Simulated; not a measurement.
C2H6FNSi, SMILES C=C(F)[SiH2]N: vertical energies of changing the electron count, run with the Python package of the program (0.2.0).

Script `c2h6fnsi.py`:
```python
'''Vertical ionisation energy and electron affinity of C2H6FNSi.'''

import dft


def total_energy(molecule, charge=0, unpaired=0):
    calc = molecule.calculation().basis(gaussian='def2-SVPD').functional('PBE0', dispersion='d3bj')
    if charge:
        calc = calc.charge(charge)
    if unpaired:
        calc = calc.spin('collinear', total=unpaired)
    report = calc.run(threads=1, pin='off').report
    if report['published_state_doubts']:
        print('  doubts:', report['published_state_doubts'])
    return report['free_energy_ev']


def main() -> None:
    geometry_ang = [
        ('C', (1.2187, 1.2063, 0.901)),
        ('C', (0.8069, 0.0325, 0.4581)),
        ('F', (1.7707, -0.8467, 0.183)),
        ('Si', (-0.8386, -0.5266, 0.1636)),
        ('N', (-1.1525, -0.7766, -1.5192)),
        ('H', (0.4483, 2.0448, 1.1174)),
        ('H', (2.2481, 1.4906, 1.0258)),
        ('H', (-1.1373, -1.8154, 0.8223)),
        ('H', (-1.8844, 0.5048, 0.6411)),
        ('H', (-0.4837, -1.462, -1.804)),
        ('H', (-0.9307, 0.0912, -1.9685)),
    ]
    mol = dft.Crystal.molecule()
    for symbol, xyz in geometry_ang:
        mol = mol.atom(symbol, xyz)

    # total-energy differences at one geometry
    parent = total_energy(mol, 0, 0)
    cation = total_energy(mol, 1, 1)
    print(f'E(N)   = {parent:.5f} eV')
    print(f'E(N-1) = {cation:.5f} eV  (1 unpaired)')
    print(f'vertical ionisation energy {cation - parent:.3f} eV')
    anion = total_energy(mol, -1, 1)
    print(f'E(N+1) = {anion:.5f} eV  (1 unpaired)')
    print(f'vertical electron affinity {parent - anion:.3f} eV' + ('' if anion < parent else ' (unbound in this basis)'))
    print(f'fundamental gap IP - EA = {cation + anion - 2 * parent:.3f} eV')


if __name__ == '__main__':
    main()
```

What does it cost to change the electron count at this fixed geometry?

At this unrelaxed geometry removing an electron costs 9.77 eV and an added one is unbound in this basis (by 1.00 eV).

What the script printed:

Output of `python c2h6fnsi.py`:
```text
E(N)   = -14238.79099 eV
E(N-1) = -14229.02530 eV  (1 unpaired)
vertical ionisation energy 9.766 eV
E(N+1) = -14237.79554 eV  (1 unpaired)
vertical electron affinity -0.995 eV (unbound in this basis)
fundamental gap IP - EA = 10.761 eV
```

Total energies depend on the basis set; only differences at equal settings carry meaning. The geometry is a force-field or estimated start, not a minimum of this method, and the basis set is short of its limit. All parts are taken at fixed geometry, without zero-point energy. At an unrelaxed start these energies can be a whole eV from those at the minimum, and a small affinity can change sign. A negative electron affinity means that the anion is unbound here; its size hangs on the basis and tends to about zero as the basis grows, and so does its part in any gap built on it. Timing: 40 s on 1 thread of Arm Neoverse V2 (shared host), peak memory 0.51 GiB.
